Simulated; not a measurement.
# AsP: LDA, GGA and meta-GGA on one cell, part 2 of 2

How much do pressure and electronic structure of AsP hang on the functional? The cell is held and solved under LDA, PBEsol, r²SCAN. Some runs scale the volume too.

Several functionals; a cell built from a prototype (rocksalt type), not taken from measurement.

## 11. r²SCAN, PAW

Input file input.yaml:

```yaml
crystal:
  lattice:
    - [0.0, 2.6067739334, 2.6067739334]
    - [2.6067739334, 0.0, 2.6067739334]
    - [2.6067739334, 2.6067739334, 0.0]
  atoms:
    - { symbol: As, position: [0.0, 0.0, 0.0] }
    - { symbol: P, position: [0.5, 0.5, 0.5] }
kpoints:
  mp_grid: { grid: [12, 12, 12] }
  band_path:
    path:
      - [0.0, 0.0, 0.0]
      - [0.5, 0.0, 0.5]
      - [0.625, 0.25, 0.625]
      - [0.375, 0.375, 0.75]
      - [0.0, 0.0, 0.0]
      - [0.5, 0.5, 0.5]
      - [0.5, 0.25, 0.75]
      - [0.5, 0.0, 0.5]
    npoints: 5
scf:
  occupations: { method: fermi_dirac, width: 0.08 }
hamiltonian:
  xc: r2scan
  pseudopotentials: { kind: paw }
output:
  forces: true
  stress: true
  eigenvalues: true
  efg: { contact_densities: true }
```

What it wrote, shortened:

```text
[...]
Pseudopotentials: kind: paw
Pseudopotential: As, paw, valence charge 15, recommended cutoff 500 eV (meta_gga)
Pseudopotential: P, paw, valence charge 5, recommended cutoff 500 eV (meta_gga)
Functional definition: r2SCAN
[...]
Crystal: 2 atoms, lattice volume = 35.427 Å³
Basis set: ecut = 500 eV, 893 PW (Γ), exchange–correlation on 108×108×108 points (64 copies of the dense FFT grid, shifted against one another)
Bands: 14, of which v1, the nominal top of the filled ones, is band 10 counted from 1 (9 counted from 0)
Symmetry: 48 space group operations
Space group: Fm-3m (ITA 225), of the structure as read, at distance tolerance 3.3e-5 Å
k-points: 72 of 1728
[...]
SCF iter   1: F=—  HF=-5623.287859 eV  |F-HF|=—  |Δ(HF+E_count)|=         —  Δρ=4.59e-3  dr2=8.58e-3  dr2_τ=3.43e-3  ethr=1.77e-3  ⟨swp⟩=6.0  Hψ=6140  notcnv=0
[...]
--- Forces (eV/Å), atoms counted from 1 ---
  atom   1  As     0.00000000     0.00000000     0.00000000
  atom   2  P      0.00000000    -0.00000000    -0.00000000
[...]
--- Stress (GPa, compression-positive) ---
       -1.967515       0.000000      -0.000000
        0.000000      -1.967515       0.000000
       -0.000000      -0.000000      -1.967515
  P = ⅓ Tr σ = -1.9675 GPa (-19.675 kbar)
--- PAW observables at the nuclei: V_zz in 10²¹ V/m², potentials from the cell's mean, atoms counted from 1 ---
  atom   1  As V_zz =    -0.000000   η = 0.0000   by run symmetry: forbidden
            electrostatic potential = -4516.408201 V   contact ρ = 235318.637384 e/Å³
  atom   2  P  V_zz =    +0.000000   η = 0.0000   by run symmetry: forbidden
            electrostatic potential = -1495.980935 V   contact ρ = 16002.740540 e/Å³
--- Band table (eV; the first three rows and the last of 72) ---
  k-point 0: bands = ["-26.1419", "-26.1419", "-26.1355", "-26.1355", "-26.1355", "-5.2417", "7.1113", "8.6724", "8.6724", "8.6724", "15.4635", "15.4635", "15.4635", "16.7094"]
[...]
```

Run time: 4.2 s. Hardware: 1 thread, shared host.

Read from it: pressure -1.97 GPa; no gap.

## 12. r²SCAN, LAPW, volume × 0.96

Input file input.yaml:

```yaml
crystal:
  lattice:
    - [0.0, 2.5715429399, 2.5715429399]
    - [2.5715429399, 0.0, 2.5715429399]
    - [2.5715429399, 2.5715429399, 0.0]
  atoms:
    - { symbol: As, position: [0.0, 0.0, 0.0] }
    - { symbol: P, position: [0.5, 0.5, 0.5] }
kpoints:
  mp_grid: { grid: [12, 12, 12] }
scf:
  occupations: { method: fermi_dirac, width: 0.08 }
hamiltonian:
  xc: r2scan
  pseudopotentials: { kind: all_electron, lapw: { basis_error: 0.0005 } }
output:
  forces: true
  stress: true
  eigenvalues: true
```

What it wrote, shortened:

```text
LAPW: plane waves up to 7.796 Å⁻¹, error target 5.0e-4 eV per atom; small_component_spin mean_spin; P in spheres of 1.166 Å, 13 of its electrons in bands, Dirac shells []; As in spheres of 1.406 Å, 23 of its electrons in bands, Dirac shells []
[...]
[... 4 set-up lines as earlier in the session ...]
[...]
Crystal: 2 atoms, lattice volume = 34.010 Å³
Basis set: ecut = 231.559070525169 eV, 283 PW (Γ), exchange–correlation at level 3
Bands: 22, of which v1, the nominal top of the filled ones, is band 18 counted from 1 (17 counted from 0)
[... 2 set-up lines as earlier in the session ...]
k-points: 72 of 1728
[...]
the basis was enlarged: its passes take 386.0 KiB over the memory plan, 1 of 1 planned eigensolver slots
[...]
SCF iter   9: F=-70846.765517 eV  HF=-70846.765517 eV  |F-HF|=8.53e-9  |Δ(HF+E_count)|=   8.47e-9  Δρ=7.60e-6  dr2=2.49e-8  dr2_τ=1.64e-8  ethr=3.60e-10  ⟨swp⟩=2.0  Hψ=4556  notcnv=0
[...]
SCF converged after 9 iterations
Free energy (F): -70846.765517 eV
[...]
E sigma→0 (E₀):  -70846.756830 eV
Entropy (-TS):   -0.017373 eV (-8.686 meV/atom)
Fermi energy:    12.599900 eV
[...]
--- Forces (eV/Å), atoms counted from 1 ---
  atom   1  As    -0.00000000     0.00000000    -0.00000000
  atom   2  P      0.00000000    -0.00000000    -0.00000000
[...]
--- Stress (GPa, compression-positive) ---
        1.588728       0.000000       0.000000
        0.000000       1.588728       0.000000
        0.000000       0.000000       1.588728
  P = ⅓ Tr σ = 1.5887 GPa (15.887 kbar)
--- Band table (eV; the first three rows and the last of 72) ---
[... band rows left out ...]
[...]
```

Run time: 7.6 s. Hardware: 1 thread, shared host.

Read from it: pressure 1.59 GPa; no gap.

## 13. r²SCAN, PAW, volume × 0.96

input.yaml: that of step 12 with these lines changed.

```diff
@@ -14,3 +14,3 @@
   xc: r2scan
-  pseudopotentials: { kind: all_electron, lapw: { basis_error: 0.0005 } }
+  pseudopotentials: { kind: paw }
 output:
@@ -19 +19,2 @@
   eigenvalues: true
+  efg: { contact_densities: true }
```

What it wrote, shortened:

```text
[...]
[... 4 set-up lines as earlier in the session ...]
[...]
Crystal: 2 atoms, lattice volume = 34.010 Å³
Basis set: ecut = 500 eV, 869 PW (Γ), exchange–correlation on 108×108×108 points (64 copies of the dense FFT grid, shifted against one another)
Bands: 14, of which v1, the nominal top of the filled ones, is band 10 counted from 1 (9 counted from 0)
[... 2 set-up lines as earlier in the session ...]
k-points: 72 of 1728
[...]
SCF iter   1: F=—  HF=-5623.283964 eV  |F-HF|=—  |Δ(HF+E_count)|=         —  Δρ=4.89e-3  dr2=8.69e-3  dr2_τ=4.36e-3  ethr=1.77e-3  ⟨swp⟩=6.0  Hψ=6167  notcnv=0
[...]
--- Forces (eV/Å), atoms counted from 1 ---
  atom   1  As    -0.00000000     0.00000000     0.00000000
  atom   2  P      0.00000000     0.00000000    -0.00000000
[...]
--- Stress (GPa, compression-positive) ---
        1.592571       0.000000       0.000000
        0.000000       1.592571       0.000000
       -0.000000      -0.000000       1.592571
  P = ⅓ Tr σ = 1.5926 GPa (15.926 kbar)
--- PAW observables at the nuclei: V_zz in 10²¹ V/m², potentials from the cell's mean, atoms counted from 1 ---
  atom   1  As V_zz =    +0.000000   η = 0.0000   by run symmetry: forbidden
            electrostatic potential = -4517.119729 V   contact ρ = 235315.930778 e/Å³
  atom   2  P  V_zz =    +0.000000   η = 0.0000   by run symmetry: forbidden
            electrostatic potential = -1496.688357 V   contact ρ = 16002.006811 e/Å³
--- Band table (eV; the first three rows and the last of 72) ---
  k-point 0: bands = ["-25.4964", "-25.4964", "-25.4888", "-25.4888", "-25.4888", "-4.9731", "8.1706", "9.2715", "9.2715", "9.2715", "16.3309", "16.3309", "16.3309", "17.2750"]
[...]
```

It took 3.4 s on 1 thread, shared host.

Read from it: pressure 1.59 GPa; no gap.

## 14. Functionals side by side

| run | pressure (GPa) | SCF cycles, all passes |
| --- | --- | --- |
| LDA, LAPW | -4.98 | 9 |
| LDA, PAW | -5.01 | 6 |
| LDA, LAPW, volume × 0.96 | -1.55 | 9 |
| LDA, PAW, volume × 0.96 | -1.58 | 7 |
| PBEsol, LAPW | -3.66 | 9 |
| PBEsol, PAW | -3.68 | 6 |
| PBEsol, LAPW, volume × 0.96 | -0.15 | 9 |
| PBEsol, PAW, volume × 0.96 | -0.17 | 7 |
| r²SCAN, LAPW | -1.98 | 9 |
| r²SCAN, PAW | -1.97 | 6 |
| r²SCAN, LAPW, volume × 0.96 | 1.59 | 9 |
| r²SCAN, PAW, volume × 0.96 | 1.59 | 6 |

## 15. What came out

What follows sums up all 2 parts.

| quantity | value |
| --- | --- |
| pressure, LDA (LAPW) | -4.98 GPa |
| pressure, PBEsol (LAPW) | -3.66 GPa |
| pressure, r²SCAN (LAPW) | -1.98 GPa |
| pressure, LDA, LAPW, volume × 0.96 | -1.55 GPa |
| pressure, PBEsol, LAPW, volume × 0.96 | -0.15 GPa |
| pressure, r²SCAN, LAPW, volume × 0.96 | 1.59 GPa |

**Reading.** LAPW pressures run LDA (-5.0 GPa) < PBEsol (-3.7 GPa) < r²SCAN (-2.0 GPa); a lower pressure means a smaller equilibrium volume. A straight line through the two LDA volumes puts zero pressure near 16.68 Å³/atom. A straight line through the two PBEsol volumes puts zero pressure near 16.97 Å³/atom. A straight line through the two r²SCAN volumes puts zero pressure near 17.32 Å³/atom. Over the pairs set side by side here (LDA, LDA, PBEsol, PBEsol, r²SCAN, r²SCAN), PAW stays within 0.03 GPa of LAPW.
